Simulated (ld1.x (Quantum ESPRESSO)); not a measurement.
**A PAW potential for Sc, from input to tests**

Aim: build the potential from the settings below, then test how well it stands in for the atom: other configurations, scattering, ghost states and the plane-wave cutoff that it needs.

Method: ld1.x (Quantum ESPRESSO) 7.5, PBE, scalar-relativistic.

## Step 1: The design

The settings as typed:

| Property | Result |
| --- | --- |
| element | scandium (Sc, Z = 21) |
| type | PAW |
| frozen core | [Ne] |
| valence charge | 11 |
| reference configuration | 3s2 3p6 3d1 4s2 4p0 |
| partial waves | 3s (bound): rcut 1.40, rcutus 1.60 bohr; 4s (bound): rcut 1.40, rcutus 1.60 bohr; 3p (bound): rcut 1.60, rcutus 1.85 bohr; 4p (bound, empty): rcut 1.60, rcutus 1.85 bohr; 3d (bound): rcut 1.75, rcutus 2.35 bohr; 3d channel at 0.2 Ry: rcut 1.75, rcutus 2.35 bohr |
| local potential | all-electron potential smoothed inside 1.40 bohr (lloc = -1) |
| core correction | Bessel-smoothed model core inside 1.20 bohr |
| augmentation charge | BESSEL, radius 1.00 bohr |

The nodes and maxima of the atom's own shells, from an earlier all-electron run, set the scale for the radii.

All-electron outer shells of the reference configuration (PBE, scalar-relativistic, ld1.x):

| shell | level (eV) | outermost node (bohr) | outermost maximum (bohr) |
| --- | --- | --- | --- |
| 2s | -474.33 | 0.10 | 0.28 |
| 2p | -388.26 | – | 0.23 |
| 3s | -55.04 | 0.42 | 0.92 |
| 3p | -33.63 | 0.39 | 0.97 |
| 4s | -4.18 | 1.33 | 3.14 |
| 3d | -3.23 | – | 1.10 |
| 4p | -1.47 | 1.49 | 4.03 |

## Step 2: Generation

Contents of Sc.in:

```
 &input
   title='Sc', zed=21., rel=1, dft='PBE', iswitch=3,
   config='[Ar] 3d1 4s2 4p0',
   nld=3, rlderiv=2.55, eminld=-6.0, emaxld=5.0, deld=0.02
 /
 &inputp
   pseudotype=3, lpaw=.true., tm=.true., lloc=-1, rcloc=1.40,
   nlcc=.true., new_core_ps=.true., rcore=1.20,
   which_augfun='BESSEL', rmatch_augfun=1.00,
   file_pseudopw='Sc.UPF', file_wfcaegen='ae.wfc', file_wfcncgen='nc.wfc', file_beta='beta', file_chi='chi', file_wfcusgen='us.wfc'
 /
6
3S  1  0   2.00   0.00  1.40  1.60  0.0
4S  2  0   2.00   0.00  1.40  1.60  0.0
3P  2  1   6.00   0.00  1.60  1.85  0.0
4P  3  1   0.00   0.00  1.60  1.85  0.0
3D  3  2   1.00   0.00  1.75  2.35  0.0
3D  3  2   0.00   0.20  1.75  2.35  0.0
 &test
   configts(1)='3s2 3p6 3d1 4s2 4p0'
 /
```

The run is started by

```console
$ ld1.x < Sc.in > Sc.out
```

What the program wrote to Sc.out (without the banner and most projector matrices):

```text
     Program LD1 v.7.5
     --------------------------- All-electron run ----------------------------

     Sc
     scalar relativistic calculation

     atomic number is 21.00
     dft =PBE   lsd =0 sic =0 latt =0  beta=0.20 tr2=1.0E-14
     Exchange-correlation= PBE
                           (   1   4   3   4   0   0   0)
     mesh =1173 r(mesh) = 100.03074 a.u. xmin = -7.00 dx = 0.01250
     1 Ry =  13.60569312 eV, c = 137.03599908

     n l     nl                  e(Ry)          e(Ha)          e(eV)
     1 0     1S 1( 2.00)      -323.1935      -161.5967     -4397.2714
     2 0     2S 1( 2.00)       -34.8626       -17.4313      -474.3293
     2 1     2P 1( 6.00)       -28.5366       -14.2683      -388.2602
     3 0     3S 1( 2.00)        -4.0453        -2.0226       -55.0389
     3 1     3P 1( 6.00)        -2.4714        -1.2357       -33.6245
     3 2     3D 1( 1.00)        -0.2376        -0.1188        -3.2333
     4 0     4S 1( 2.00)        -0.3074        -0.1537        -4.1829
     4 1     4P 1( 0.00)        -0.1078        -0.0539        -1.4672

     final scf error:  6.8E-15 reached in  24 iterations

     Etot =   -1528.114898 Ry,    -764.057449 Ha,  -20791.062353 eV

     Ekin =    1539.719939 Ry,     769.859969 Ha,   20948.956985 eV
     Encl =   -3630.004249 Ry,   -1815.002125 Ha,  -49388.723849 eV
     Eh   =     639.917212 Ry,     319.958606 Ha,    8706.517205 eV
     Exc  =     -77.747799 Ry,     -38.873899 Ha,   -1057.812693 eV

     normalization and overlap integrals

     s(1S/1S) =  1.000000  <r> =   0.0730  <r2> =    0.0072  r(max) =   0.0476
     s(2S/2S) =  1.000000  <r> =   0.3435  <r2> =    0.1396  r(max) =   0.2845
     s(2P/2P) =  1.000000  <r> =   0.3077  <r2> =    0.1170  r(max) =   0.2329
     s(3S/3S) =  1.000000  <r> =   1.0748  <r2> =    1.3329  r(max) =   0.9213
     s(3P/3P) =  1.000000  <r> =   1.1685  <r2> =    1.6103  r(max) =   0.9685
     s(3D/3D) =  1.000000  <r> =   1.8688  <r2> =    4.8199  r(max) =   1.0974
     s(4S/4S) =  1.000000  <r> =   3.7207  <r2> =   15.9307  r(max) =   3.1361
     s(4P/4P) =  1.000000  <r> =   5.0669  <r2> =   30.1083  r(max) =   4.0268

     ------------------------ End of All-electron run ------------------------

     --------------------- Generating PAW atomic setup --------------------

      Generating local potential from pseudized AE potential:
      Matching radius rcloc =   1.4000

      Local pseudo, rcloc= 1.392 Estimated cut-off energy=    12.72 Ry

      Computing core charge for nlcc:

       r > 1.21 : true rho core
      Core charge pseudized with two Bessel functions
      Integrated core pseudo-charge :   0.15
      Wfc-us  3S rcutus= 1.617  Estimated cut-off energy=    20.22 Ry
      Wfc-us  4S rcutus= 1.617  Estimated cut-off energy=    40.07 Ry
      Wfc-us  3P rcutus= 1.832  Estimated cut-off energy=    24.90 Ry
      Wfc-us  4P rcutus= 1.832  Estimated cut-off energy=    45.93 Ry
      Wfc-us  3D rcutus= 2.352  Estimated cut-off energy=    20.82 Ry
      Wfc-us  3D rcutus= 2.352  Estimated cut-off energy=    27.10 Ry

     Required augmentation: BESSEL   radius:    1.000000
     Suggested rho cutoff for augmentation:  98.20 Ry

     Estimated PAW energy = -156.626087 Ryd

     The PAW screened D coefficients
     6.22873     2.26121     0.00000     0.00000     0.00000     0.00000
     2.26121     0.75340     0.00000     0.00000     0.00000     0.00000
     0.00000     0.00000    -0.40569     0.26648     0.00000     0.00000
     0.00000     0.00000     0.26648     0.05269     0.00000     0.00000
     0.00000     0.00000     0.00000     0.00000    -0.39445    -0.20336
     0.00000     0.00000     0.00000     0.00000    -0.20336    -0.09831

     The PAW descreened D coefficients (US)
     0.55374    -0.19302     0.00000     0.00000     0.00000     0.00000
    -0.19302    -0.23293     0.00000     0.00000     0.00000     0.00000
     0.00000     0.00000     3.20293    -0.30349     0.00000     0.00000
     0.00000     0.00000    -0.30349    -0.47628     0.00000     0.00000
     0.00000     0.00000     0.00000     0.00000     6.01831     4.00284
     0.00000     0.00000     0.00000     0.00000     4.00284     2.67482

     ------------------- End of pseudopotential generation -------------------

     [... the all-electron block is printed once more ...]


     Computing logarithmic derivative in   2.55167
     Computing logarithmic derivative in   2.55167
     Computing the partial wave expansion
     R is outside the sphere for l=    0 j= 0.00
     R is outside the sphere for l=    0 j= 0.00
     R is outside the sphere for l=    1 j= 0.00
     R is outside the sphere for l=    1 j= 0.00
     R is outside the sphere for l=    2 j= 0.00
     R is outside the sphere for l=    2 j= 0.00

     ---------------------- Testing the pseudopotential ----------------------

     Sc
     scalar relativistic calculation

     atomic number is 21.00   valence charge is 11.00
     dft = SLA  PW   PBX  PBC   lsd =0 sic =0 latt =0  beta=0.20 tr2=1.0E-14
     mesh =1173 r(mesh) = 100.03074 xmin = -7.00 dx = 0.01250

     n l     nl             e AE (Ry)        e PS (Ry)    De AE-PS (Ry)
     1 0     3S   1( 2.00)       -4.04529       -4.04526       -0.00003
     2 1     3P   1( 6.00)       -2.47136       -2.47132       -0.00003
     3 2     3D   1( 1.00)       -0.23765       -0.23762       -0.00002
     2 0     4S   1( 2.00)       -0.30744       -0.30743       -0.00000
     3 1     4P   1( 0.00)       -0.10784       -0.10784       -0.00000

     eps = 1.4E-15  iter =  6

     Etot =   -1528.114898 Ry,    -764.057449 Ha,  -20791.062353 eV
     Etotps =  -156.626071 Ry,     -78.313035 Ha,   -2131.006256 eV

     Ekin =     111.402263 Ry,      55.701131 Ha,    1515.705002 eV
     Encl =    -263.423237 Ry,    -131.711618 Ha,   -3584.055722 eV
     Ehrt =      73.142809 Ry,      36.571405 Ha,     995.158619 eV
     Ecxc =     -77.747906 Ry,     -38.873953 Ha,   -1057.814155 eV
     (Ecc =      -0.104146 Ry,      -0.052073 Ha,      -1.416982 eV)

     ---------------------- End of pseudopotential test ----------------------
```

Run time: 2.4 s. Hardware: 1 thread, shared host. This counts the later configuration tests of the new file too.

Partial waves on a coarse radial grid (AE all-electron, PS pseudo):

```tsv
r (bohr)	3s AE	3s PS
0.118	-0.1570	0.2910
0.235	-0.5587	0.5606
0.353	-0.2882	0.7963
0.470	0.1916	0.9809
0.588	0.6169	1.1093
0.705	0.8983	1.1768
0.822	1.0410	1.1878
0.940	1.0752	1.1493
1.058	1.0356	1.0727
1.175	0.9534	0.9717
1.292	0.8507	0.8587
1.410	0.7411	0.7435
1.528	0.6345	0.6348
1.645	0.5370	0.5370
1.763	0.4491	0.4491
1.880	0.3733	0.3733
1.998	0.3077	0.3077
2.115	0.2528	0.2528
2.232	0.2068	0.2068
2.350	0.1682	0.1682
2.468	0.1365	0.1365
2.585	0.1108	0.1108
2.702	0.0896	0.0896
2.820	0.0723	0.0723
2.938	0.0583	0.0583
3.055	0.0470	0.0470
```

[end of part 1 of 2]
